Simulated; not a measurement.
# Li on EuF2 (111), part 3 of 4

The task, for EuF2: prepare the clean (111) slab, then find where and how strongly Li adsorbs.

DFT PBE+U, scalar-relativistic, plane waves, PAW. The steps go on from the part before.

**6. Li put at a top (F) site**

The input, input.yaml:

```yaml
crystal:
  lattice:
    - [4.1764826014, 0.0, 0.0]
    - [-2.0882413007, 3.6169400313, 0.0]
    - [0.0, 0.0, 27.5252094109]
  atoms:
    - { symbol: F, position: [0.0, 0.0, 0.3088078231] }
    - { symbol: Eu, position: [0.6666666667, 0.3333333333, 0.3397801921], spin: 7.47 }
    - { symbol: F, position: [0.3333333333, 0.6666666667, 0.370752561] }
    - { symbol: F, position: [0.6666666667, 0.3333333333, 0.4326972989] }
    - { symbol: Eu, position: [0.3333333333, 0.6666666667, 0.4637004948], spin: 7.46 }
    - { symbol: F, position: [0.0, 0.0, 0.495334909] }
    - { symbol: F, position: [0.3333333333, 0.6666666667, 0.5556466686] }
    - { symbol: Eu, position: [0.0, 0.0, 0.5871126685], spin: 7.45 }
    - { symbol: F, position: [0.6666666667, 0.3333333333, 0.6166956855] }
    - { symbol: Li, position: [0.6666666667, 0.3333333333, 0.6842701032], spin: 1.0 }
basis:
  ecutwfc: 420
kpoints:
  mp_grid: { grid: [9, 9, 1] }
hamiltonian:
  xc: pbe
  hubbard: { sites: [{ species: Eu, l: f, u_eff: 6.0 }] }
scf:
  occupations: { method: gaussian, width: 0.05 }
  lower_state_search: "off"
output:
  forces: true
  eigenvalues: true
  populations: true
magnetization:
  spin_polarized: true
relax:
  adjacent_minimum: "off"
  f_tol: 0.03
  max_steps: 70
  constraints: [{ sites: [0, 1, 2, 3] }]
efield:
  axis: 3
  dipole_correction: true
  ramp_width: 0.04
```

Launch:

```bash
$ dft run input.yaml --threads 4 --pin off --max-ram 10240MiB --backend cpu --events-out ev --progress --plain --runs-dir out
```

Log:

```text
Warning: RAYON_NUM_THREADS=4 ignored (pool sized by the plan → 4); use --threads N
F: projections on atomic orbitals take those of the free atom [He] 2s2 2p5, of charge +0.00 (hamiltonian.pseudopotentials.projection_atoms); the dataset's partial waves leave at most 1.6e-8 of an orbital's norm unspanned inside its sphere
Eu: projections on atomic orbitals take those of the free atom [Kr 4d10] 4f7 5s2 5p6 5d0 6s2, of charge +0.00 (hamiltonian.pseudopotentials.projection_atoms); the dataset's partial waves leave at most 1.0e-3 of an orbital's norm unspanned inside its sphere
Li: projections on atomic orbitals take those of the free atom 1s2 2s1, of charge +0.00 (hamiltonian.pseudopotentials.projection_atoms); the dataset's partial waves leave at most 8.9e-11 of an orbital's norm unspanned inside its sphere
Engine: dft, x86_64-unknown-linux-gnu
Pseudopotentials: kind: paw
Pseudopotential: F, paw, valence charge 7, recommended cutoff 420 eV (normal), F.paw
Pseudopotential: Eu, paw, valence charge 17, recommended cutoff 420 eV (normal), Eu.paw
Pseudopotential: Li, paw, valence charge 3, recommended cutoff 420 eV (normal), Li.paw
Functional definition: PBE
  parameter kappa = 0.804
  parameter beta = 0.06672455060314922
  exchange = pbe_x(kappa = kappa, mu = beta*pi^2/3)
  correlation = pbe_c(beta = beta)
Crystal: 10 atoms, lattice volume = 415.798 Å³
Basis set: ecut = 420 eV, 7981 PW (Γ), exchange–correlation on 60×60×384 points (8 copies of the dense FFT grid, shifted against one another)
Bands: 72, of which v1, the nominal top of the filled ones, is band 48 counted from 1 (47 counted from 0)
Symmetry: 6 space group operations
k-points: 12 of 81 (time reversal used)
Non-local potential: F, projectors of the file, l = 0: 2, l = 1: 2, l = 2: 1
Non-local potential: Eu, projectors of the file, l = 0: 3, l = 1: 2, l = 2: 2, l = 3: 3
Non-local potential: Li, projectors of the file, l = 0: 3, l = 1: 2, l = 2: 1
PAW form: soft (Blöchl's): semilocal exchange-correlation on the pseudo side does not see the compensation charge
PAW one-centre angular grid: F, 110 points (default); XC on 64 Gauss nodes
PAW one-centre angular grid: Eu, 590 points (default); XC on 64 Gauss nodes
PAW one-centre angular grid: Li, 110 points (default); XC on 64 Gauss nodes
Initial density: superposition of atomic densities (neutral atoms: chi_scale 0, normalization atom)
Starting moments: Σ|m| = 23.38 μB on 4 of 10 sites
Initial wavefunctions: pseudopotential atomic-orbital guess
Functional: x = pbe(κ = 0.804, μ = 0.2195149727645171), c = pbe(β = 0.06672455060314922)
SCF iter   1: F=—  HF=-31367.885384 eV  |F-HF|=—  |Δ(HF+E_count)|=         —  Δρ=1.73e-1 (↑1.73e-1 ↓1.31e-1)  dr2=2.39e1  dr2_m=8.46e1  M=21.784 μB ∫|m|=22.160 μB  β_m=0.30  ethr=3.10e-3  p=0.000 e·Å  D=2.22e-7 V/Å  ΔV_dip=-0.00 eV  dr2_dipole=8.12e-1  V_vac-E_F(+/−)=5.10/5.10 eV  ⟨swp⟩=7.4  Hψ=6441  notcnv=0
efield: sawtooth ramp at fractional position 0.9765 (placed from the atoms, in the widest stretch of the axis that holds none; the zero of the levels goes with the place), width 0.0400; the density the first Hamiltonian is built on has a dipole p = 0.000 e·Å; the dipole correction subtracts the counter field D = 2.22e-7 V/Å, which shifts the + side's vacuum level by -0.00 eV against the − side's; the planar-averaged density in the ramp window peaks in size at 6.8e-7 e/Å³
preconditioner: auto → none  [metal: Δε(μ)=0.021 eV  Ē_g=13.802 eV  σ=0.050 eV  W_gap=0.23  n_scr=84 (ndim 8)  ℏωp=15.9 eV  f_vac=0.521  D(μ)=3.55/eV (n_scr^D=10)  sad-step TF]
SCF iter   2: F=—  HF=-31367.870721 eV  |F-HF|=—  |Δ(HF+E_count)|=   1.47e-2  Δρ=1.16e-1 (↑1.16e-1 ↓9.12e-2)  dr2=8.09e0  dr2_m=4.03e1  M=21.552 μB ∫|m|=21.970 μB  β_m=0.30  ethr=3.10e-3  p=0.000 e·Å  D=1.63e-6 V/Å  ΔV_dip=-0.00 eV  dr2_dipole=2.85e-1  V_vac-E_F(+/−)=4.94/4.94 eV  ⟨swp⟩=4.5  Hψ=4132  notcnv=0  defer=194  κ⁻¹=1.0e0(r=1)
preconditioner: auto → Resta (q_TF=auto, 2.137 Å⁻¹)  ε∞=2.3  [insulator: Δε(μ)=0.057 eV  Ē_g=13.698 eV  σ=0.050 eV  W_gap=0.57  n_scr=84 (ndim 8)  ℏωp=15.9 eV  f_vac=0.522  D(μ)=1.78/eV (n_scr^D=6)  ε∞_Penn≈2.3  vacuum switching on, ρ_ref=1.4e-2 e/Å³]
spin=Collinear: Resta preconditioning applied to the charge; magnetization (m = ρ↑ − ρ↓) channel mixes plain (no charge-response kernel on spin).
SCF iter   3: F=—  HF=-31368.293452 eV  |F-HF|=—  |Δ(HF+E_count)|=   4.23e-1  Δρ=7.13e-2 (↑7.13e-2 ↓6.77e-2)  dr2=1.10e0  dr2_m=1.81e1  M=21.364 μB ∫|m|=21.785 μB  β_m=0.30  ethr=3.10e-3  p=0.050 e·Å  D=2.19e-2 V/Å  ΔV_dip=-0.60 eV  dr2_dipole=1.01e-5  V_vac-E_F(+/−)=3.87/4.47 eV  ⟨swp⟩=6.9  Hψ=5659  notcnv=0  defer=248  κ⁻¹=2.3e-2(r=2)
SCF iter   4: F=—  HF=-31369.113818 eV  |F-HF|=—  |Δ(HF+E_count)|=   8.20e-1  Δρ=5.07e-2 (↑5.07e-2 ↓4.84e-2)  dr2=2.48e-1  dr2_m=9.32e0  M=21.245 μB ∫|m|=21.603 μB  β_m=0.30  ethr=1.15e-3  p=0.026 e·Å  D=1.15e-2 V/Å  ΔV_dip=-0.32 eV  dr2_dipole=1.15e-2  V_vac-E_F(+/−)=3.16/3.47 eV  ⟨swp⟩=7.2  Hψ=4768  notcnv=0  defer=259  κ⁻¹=2.0e-3(r=3)
SCF iter   5: F=—  HF=-31369.667898 eV  |F-HF|=—  |Δ(HF+E_count)|=   5.54e-1  Δρ=3.51e-2 (↑3.39e-2 ↓3.51e-2)  dr2=4.06e-2  dr2_m=4.53e0  M=21.234 μB ∫|m|=21.546 μB  β_m=0.30  ethr=2.58e-4  p=-0.065 e·Å  D=-2.82e-2 V/Å  ΔV_dip=0.78 eV  dr2_dipole=5.82e-4  V_vac-E_F(+/−)=3.30/2.52 eV  ⟨swp⟩=6.1  Hψ=4033  notcnv=0  defer=270  κ⁻¹=1.8e-3(r=4)
SCF iter   6: F=—  HF=-31369.963821 eV  |F-HF|=—  |Δ(HF+E_count)|=   2.96e-1  Δρ=2.50e-2 (↑2.39e-2 ↓2.50e-2)  dr2=9.38e-3  dr2_m=2.27e0  M=21.227 μB ∫|m|=21.502 μB  β_m=1.20  ethr=4.23e-5  p=-0.102 e·Å  D=-4.43e-2 V/Å  ΔV_dip=1.22 eV  dr2_dipole=1.31e-5  V_vac-E_F(+/−)=3.38/2.16 eV  ⟨swp⟩=5.4  Hψ=4128  notcnv=0  defer=250
Mixer restart at iter 6: flushing history
spin-set hold released at iteration 6 (site moments contracting): the magnetisation degrees of freedom join the quasi-Newton model from the next iteration; the mixer history was flushed
SCF iter   7: F=—  HF=-31369.008921 eV  |F-HF|=—  |Δ(HF+E_count)|=   9.55e-1  Δρ=3.34e-3 (↑3.34e-3 ↓3.05e-3)  dr2=4.40e-3  dr2_m=3.80e-2  M=21.117 μB ∫|m|=21.318 μB  β_m=1.20  ethr=9.77e-6  p=-0.101 e·Å  D=-4.38e-2 V/Å  ΔV_dip=1.21 eV  dr2_dipole=3.94e-5  V_vac-E_F(+/−)=3.36/2.15 eV  ⟨swp⟩=5.6  Hψ=5065  notcnv=0  defer=245  κ⁻¹=1.0e0(r=1)
SCF iter   8: F=—  HF=-31369.767894 eV  |F-HF|=—  |Δ(HF+E_count)|=   7.59e-1  Δρ=6.71e-4 (↑6.71e-4 ↓4.25e-4)  dr2=2.36e-3  dr2_m=6.24e-4  M=21.086 μB ∫|m|=21.284 μB  β_m=1.20  ethr=4.58e-6  p=-0.103 e·Å  D=-4.46e-2 V/Å  ΔV_dip=1.23 eV  dr2_dipole=8.41e-6  V_vac-E_F(+/−)=3.33/2.11 eV  ⟨swp⟩=2.9  Hψ=3692  notcnv=0  defer=233  κ⁻¹=2.1e-3(r=2)
SCF iter   9: F=—  HF=-31370.012222 eV  |F-HF|=—  |Δ(HF+E_count)|=   2.44e-1  Δρ=4.85e-4 (↑4.85e-4 ↓3.02e-4)  dr2=1.36e-3  dr2_m=2.76e-4  M=21.086 μB ∫|m|=21.277 μB  β_m=1.20  ethr=2.46e-6  p=-0.103 e·Å  D=-4.50e-2 V/Å  ΔV_dip=1.24 eV  dr2_dipole=3.09e-7  V_vac-E_F(+/−)=3.32/2.08 eV  ⟨swp⟩=2.5  Hψ=3051  notcnv=0  defer=232  κ⁻¹=1.2e-4(r=3)
SCF iter  10: F=—  HF=-31370.246177 eV  |F-HF|=—  |Δ(HF+E_count)|=   2.34e-1  Δρ=1.50e-4 (↑1.50e-4 ↓1.23e-4)  dr2=2.87e-4  dr2_m=6.72e-6  M=21.086 μB ∫|m|=21.266 μB  β_m=1.20  ethr=1.41e-6  p=-0.104 e·Å  D=-4.51e-2 V/Å  ΔV_dip=1.24 eV  dr2_dipole=2.88e-8  V_vac-E_F(+/−)=3.33/2.09 eV  ⟨swp⟩=3.6  Hψ=3790  notcnv=0  defer=233  κ⁻¹=3.2e-5(r=4)
SCF iter  11: F=—  HF=-31370.247546 eV  |F-HF|=—  |Δ(HF+E_count)|=   1.37e-3  Δρ=1.01e-4 (↑6.66e-5 ↓1.01e-4)  dr2=3.32e-5  dr2_m=2.09e-5  M=21.086 μB ∫|m|=21.262 μB  β_m=1.20  ethr=2.99e-7  p=-0.104 e·Å  D=-4.51e-2 V/Å  ΔV_dip=1.24 eV  dr2_dipole=2.65e-8  V_vac-E_F(+/−)=3.32/2.08 eV  ⟨swp⟩=3.1  Hψ=3199  notcnv=0  defer=232  κ⁻¹=1.3e-5(r=5)
SCF iter  12: F=—  HF=-31370.251614 eV  |F-HF|=—  |Δ(HF+E_count)|=   4.07e-3  Δρ=4.69e-5 (↑4.69e-5 ↓2.17e-5)  dr2=8.43e-6  dr2_m=2.52e-6  M=21.086 μB ∫|m|=21.262 μB  β_m=1.20  ethr=2.34e-8  p=-0.104 e·Å  D=-4.50e-2 V/Å  ΔV_dip=1.24 eV  dr2_dipole=1.02e-10  V_vac-E_F(+/−)=3.32/2.08 eV  ⟨swp⟩=44.7  Hψ=19956  notcnv=0  κ⁻¹=2.1e-6(r=6)
SCF iter  13: F=—  HF=-31370.253468 eV  |F-HF|=—  |Δ(HF+E_count)|=   1.85e-3  Δρ=3.04e-5 (↑3.04e-5 ↓1.44e-5)  dr2=4.79e-6  dr2_m=9.13e-7  M=21.086 μB ∫|m|=21.263 μB  β_m=1.20  ethr=8.78e-9  p=-0.103 e·Å  D=-4.50e-2 V/Å  ΔV_dip=1.24 eV  dr2_dipole=4.46e-9  V_vac-E_F(+/−)=3.32/2.08 eV  ⟨swp⟩=14.9  Hψ=8436  notcnv=0  κ⁻¹=2.2e-7(r=7)
SCF iter  14: F=—  HF=-31370.254726 eV  |F-HF|=—  |Δ(HF+E_count)|=   1.26e-3  Δρ=6.47e-6 (↑6.15e-6 ↓6.47e-6)  dr2=1.31e-7  dr2_m=1.28e-7  M=21.086 μB ∫|m|=21.263 μB  β_m=1.20  ethr=4.99e-9  p=-0.104 e·Å  D=-4.51e-2 V/Å  ΔV_dip=1.24 eV  dr2_dipole=1.19e-9  V_vac-E_F(+/−)=3.32/2.07 eV  ⟨swp⟩=17.0  Hψ=9653  notcnv=0  κ⁻¹=2.4e-8(r=8)
SCF iter  15: F=-31370.254729 eV  HF=-31370.254731 eV  |F-HF|=1.32e-6  |Δ(HF+E_count)|=   5.05e-6  Δρ=4.30e-6 (↑4.30e-6 ↓1.99e-6)  dr2=1.23e-7  dr2_m=1.16e-8  M=21.086 μB ∫|m|=21.263 μB  ethr=1.37e-10  p=-0.104 e·Å  D=-4.51e-2 V/Å  ΔV_dip=1.24 eV  dr2_dipole=1.67e-10  V_vac-E_F(+/−)=3.32/2.07 eV  ⟨swp⟩=6.4  Hψ=6171  notcnv=0
SCF 1 converged in 15 iterations: F = -31370.254729 eV  dr2 = 1.23e-7
relax step   1: F+E_penalty+E_count = -31370.25472923 eV  Δ(F+E_penalty+E_count) = +0.000e0 eV  max|allowed force component| = 1.981e-1 eV/Å  Δτ_max = 0.0000 Å  (15 SCF iters, dr2 threshold 2.25e-5 eV, accepted)
[... 23 lines left out ...]
relax step   2: F+E_penalty+E_count = -31370.25122002 eV  Δ(F+E_penalty+E_count) = +3.509e-3 eV  max|allowed force component| = 2.308e-1 eV/Å  Δτ_max = 0.1138 Å  (12 SCF iters, dr2 threshold 2.45e-6 eV, rejected (line search))
[... 17 lines left out ...]
relax step   3: F+E_penalty+E_count = -31370.26030898 eV  Δ(F+E_penalty+E_count) = -5.580e-3 eV  max|allowed force component| = 4.467e-2 eV/Å  Δτ_max = 0.0551 Å  (11 SCF iters, accepted)
[... 16 lines left out ...]
relax step   4: F+E_penalty+E_count = -31370.26031727 eV  Δ(F+E_penalty+E_count) = -8.290e-6 eV  max|allowed force component| = 5.310e-2 eV/Å  Δτ_max = 0.0120 Å  (10 SCF iters, accepted)
[... 15 lines left out ...]
relax step   5: F+E_penalty+E_count = -31370.26074814 eV  Δ(F+E_penalty+E_count) = -4.309e-4 eV  max|allowed force component| = 1.306e-2 eV/Å  Δτ_max = 0.0083 Å  (9 SCF iters, accepted)
SCF converged after 9 iterations
Stability not checked: this state was not tested for a lower state beside it, because the mixer in use, unlike msr1, does not test its closes by its own steps (another_mixer; see scf.mixing.algorithm and scf.lower_state_search)
Magnetization: 21.0864 μB (58.5432 up, 37.4568 down)
Absolute magnetization: 21.2634 μB (∫|ρ↑−ρ↓|, with the PAW one-centre terms)
Spin contamination: 0.0184 ħ² per cell (⟨S²⟩ above its minimum at these occupations)
Per-site moments (μB) at R_I (Å): [(-0.008966483539451727, 1.0549946648166273), (6.7881155040166705, 1.054994664291548), (-0.005359719320612561, 1.0531650609044108), (-0.006439527461437929, 1.0543862076592794), (6.783141732535479, 1.0504775260288348), (-0.006045586308178613, 1.050849491150225), (-0.005712912470689165, 1.0504775260288348), (6.782240419528746, 1.050849491150225), (-0.008470281932276778, 0.7578467364599982), (0.0017881217429170225, 0.7578467364599982)]
Free energy (F): -31370.260748 eV
Harris-Foulkes:  -31370.260748 eV  (|F-HF|=2.28e-9)
Internal energy: -31370.259084 eV  (E = F + TS)
E sigma→0 (E₀):  -31370.259916 eV
Entropy (-TS):   -0.001664 eV (-0.166 meV/atom)
Fermi energy:    2.576462 eV
Dipole field:    D = -0.051318 V/Å  (p = -0.117921 e·Å, saw-weighted, corrected)
Work function:   Φ+ = 3.2872 eV   Φ− = 1.8747 eV
Levels:          The Fermi level and band energies are counted from a zero that moves with the ramp; work functions are not
--- Per-component energies (eV) ---
  E_band       = -1050.105505
  E_kinetic    = 2304.710794
  E_local      = -107247.640231  (includes V_loc(G=0)·N_el)
  E_nonlocal   = 1862.449657
  E_hartree    = 52214.517798
  E_xc         = -1018.132560
  E_vxc        = -1231.866308  (∫ρ·V_xc dr)
  E_hubbard    = 0.217622  (on-site DFT+U / exact-exchange correction)
  E_vhub       = -62.648024  (the Hubbard potential's part of the band-sum identity)
  E_paw        = -20406.261515  (= ΣΔE_a)
  E_vpaw       = -1100.648889  (= ΣTr[D̂ρ^β])
  E_aug_tail   = 0.012294  (compensation charges beyond the density's cutoff)
  E_efield     = 0.003026  (sawtooth field / dipole correction)
  E_vefield    = -3.512914  (∫n·V_field dr)
  E_ewald      = 40919.864030
  E_smearing   = -0.001664  (= −TS)
  E_closure    = -0.000000  (closes the sum)
  Σ components = -31370.260748   (vs F -31370.260748, Δ=0.00e0)
--- Forces (eV/Å), atoms counted from 1 ---
  atom   1  F     -0.00000000     0.00000000     0.11274263
  atom   2  Eu    -0.00000000    -0.00000000    -0.07623605
  atom   3  F      0.00000000    -0.00000000     0.07782922
  atom   4  F      0.00000000     0.00000000    -0.11556591
  atom   5  Eu     0.00000000    -0.00000000     0.00404807
  atom   6  F      0.00000000    -0.00000000    -0.00551782
  atom   7  F     -0.00000000     0.00000000    -0.00415407
  atom   8  Eu    -0.00000000     0.00000000     0.00878619
  atom   9  F      0.00000000    -0.00000000    -0.01305793
  atom  10  Li    -0.00000000     0.00000000     0.01114281
  max |Σ_I F_I| component: 1.71e-5 eV/Å
--- Band table (eV; the first three rows and the last of 24) ---
  k-point 0 ↑: bands = ["-45.2132", "-39.0020", "-38.9936", "-38.8736", "-23.1218", "-23.1152", "-23.0268", "-22.8101", "-22.7375", "-22.1582", "-17.8429", "-17.8205", "-17.8205", "-17.7981", "-17.7981", "-17.7874", "-17.7316", "-17.7316", "-17.5823", "-5.3143", "-5.3143", "-5.2426", "-5.0846", "-5.0846", "-4.9393", "-4.8263", "-4.8263", "-4.6875", "-4.4842", "-4.2250", "-4.2250", "-4.1667", "-4.0606", "-4.0606", "-3.6796", "-3.6706", "-3.6706", "-0.3869", "-0.3544", "-0.3402", "-0.3402", "-0.3383", "-0.3383", "-0.2621", "-0.2358", "-0.2030", "-0.2030", "-0.1793", "-0.1793", "-0.1725", "-0.1477", "-0.1400", "-0.1400", "-0.1374", "-0.1155", "-0.0500", "-0.0500", "-0.0232", "1.1826", "2.7117", "3.3779", "4.1570", "4.7504", "5.1821", "5.3082", "5.3082", "5.4165", "5.4165", "5.5002", "5.5002", "5.5190", "5.9367"]
[... 3 lines left out ...]
Occupation matrices written to <dir>
--- Relaxed structure (5 steps of the walk, 4 accepted, 0 SCFs on fresh bases) ---
  F+E_penalty+E_count = -31370.26074814 eV   max|allowed force component| = 1.306e-2 eV/Å
  atoms:
    - { symbol: F, position: [-2.7755575615628914e-17, -2.220446049258391e-17, 0.30880782309999993] }
    - { symbol: Eu, position: [0.6666666666666666, 0.33333333333333326, 0.33978019209999993] }
    - { symbol: F, position: [0.33333333333333326, 0.6666666666666665, 0.370752561] }
    - { symbol: F, position: [0.6666666666666666, 0.33333333333333326, 0.4326972989] }
    - { symbol: Eu, position: [0.33333333333333326, 0.6666666666666665, 0.4635085281667126] }
    - { symbol: F, position: [-2.7755575615628914e-17, -2.220446049258391e-17, 0.49486647819351826] }
    - { symbol: F, position: [0.33333333333333326, 0.6666666666666665, 0.5560277946433508] }
    - { symbol: Eu, position: [-2.7755575615628914e-17, -2.220446049258391e-17, 0.5874185049523455] }
    - { symbol: F, position: [0.6666666666666666, 0.33333333333333326, 0.6192186376385057] }
    - { symbol: Li, position: [0.6666666666666666, 0.33333333333333326, 0.6859648767742001] }
--- Löwdin populations: 10 sites ---
  site symbol       q [e]    m [muB]
     0      F      7.4911    -0.0102
     1     Eu     16.0169     7.0131
     2      F      7.4336    -0.0071
     3      F      7.4310    -0.0091
     4     Eu     16.1044     7.0108
     5      F      7.4308    -0.0080
     6      F      7.4297    -0.0075
     7     Eu     16.2039     7.0638
     8      F      7.5300    -0.0036
     9     Li      2.7097     0.0144
  spilling = 0.002281 (of n_electrons = 96.000000)
```

Run time: 5.1 min. Hardware: 4 threads of Intel Xeon at 2.50GHz (Skylake/Cascade Lake), shared host; peak memory 1.5 GiB.

Relaxation path:

| step | energy from step 1 (eV/cell) | largest force component (eV/Å) |
| --- | --- | --- |
| 1 | 0.0000 | 0.1981 |
| 2 | 0.0035 | 0.2308 |
| 3 | -0.0056 | 0.0447 |
| 4 | -0.0056 | 0.0531 |
| 5 | -0.0060 | 0.0131 |

Step 1 is the start. Step 2 was tried and not accepted.

This gives work function 3.29 eV (top face), 1.87 eV (bottom face); dipole along +c -0.118 e·Å per cell.

Plane-averaged electrostatic potential energy of an electron across the slab, counted from the Fermi level:

(z (Å), V (eV)): (2.58, 1.88), (3.15, 1.88), (3.44, 1.88), (4.01, 1.88), (4.30, 1.88), (4.87, 1.88), (5.16, 1.88), (5.73, 1.87), (6.31, 1.87), (6.59, 1.85), (7.17, 1.73), (7.45, 1.51), (8.03, -1.44), (8.31, -4.64), (8.89, -9.36), (9.46, -9.84), (9.75, -9.65), (10.32, -5.53), (10.61, -2.42), (11.18, 0.39), (11.47, -2.04), (12.04, -8.06), (12.62, -9.97), (12.90, -9.92), (13.48, -7.99), (13.76, -5.22), (14.34, 0.38), (14.62, 0.24), (15.20, -5.57), (15.77, -9.70), (16.06, -9.98), (16.63, -9.35), (16.92, -7.57), (17.49, -1.68), (17.78, 0.67), (18.35, -0.09), (18.92, -1.79), (19.21, -0.85), (19.78, 1.63), (20.07, 2.24), (20.64, 2.90), (20.93, 3.06), (21.50, 3.21), (22.08, 3.26), (22.36, 3.27), (22.94, 3.28), (23.22, 3.29), (23.80, 3.29), (24.08, 3.29), (24.66, 3.29)

By site:

| atom | moment in the atom's sphere (μB) | Löwdin electrons |
| --- | --- | --- |
| F1 | -0.01 | 7.49 |
| Eu2 | 6.79 | 16.02 |
| F3 | -0.01 | 7.43 |
| F4 | -0.01 | 7.43 |
| Eu5 | 6.78 | 16.10 |
| F6 | -0.01 | 7.43 |
| F7 | -0.01 | 7.43 |
| Eu8 | 6.78 | 16.20 |
| F9 | -0.01 | 7.53 |
| Li10 | 0.00 | 2.71 |

The Löwdin counts miss 0.22 of the 96 electrons, which the atomic orbitals do not span, so they are no charges.

(Continued in part 4 of 4.)
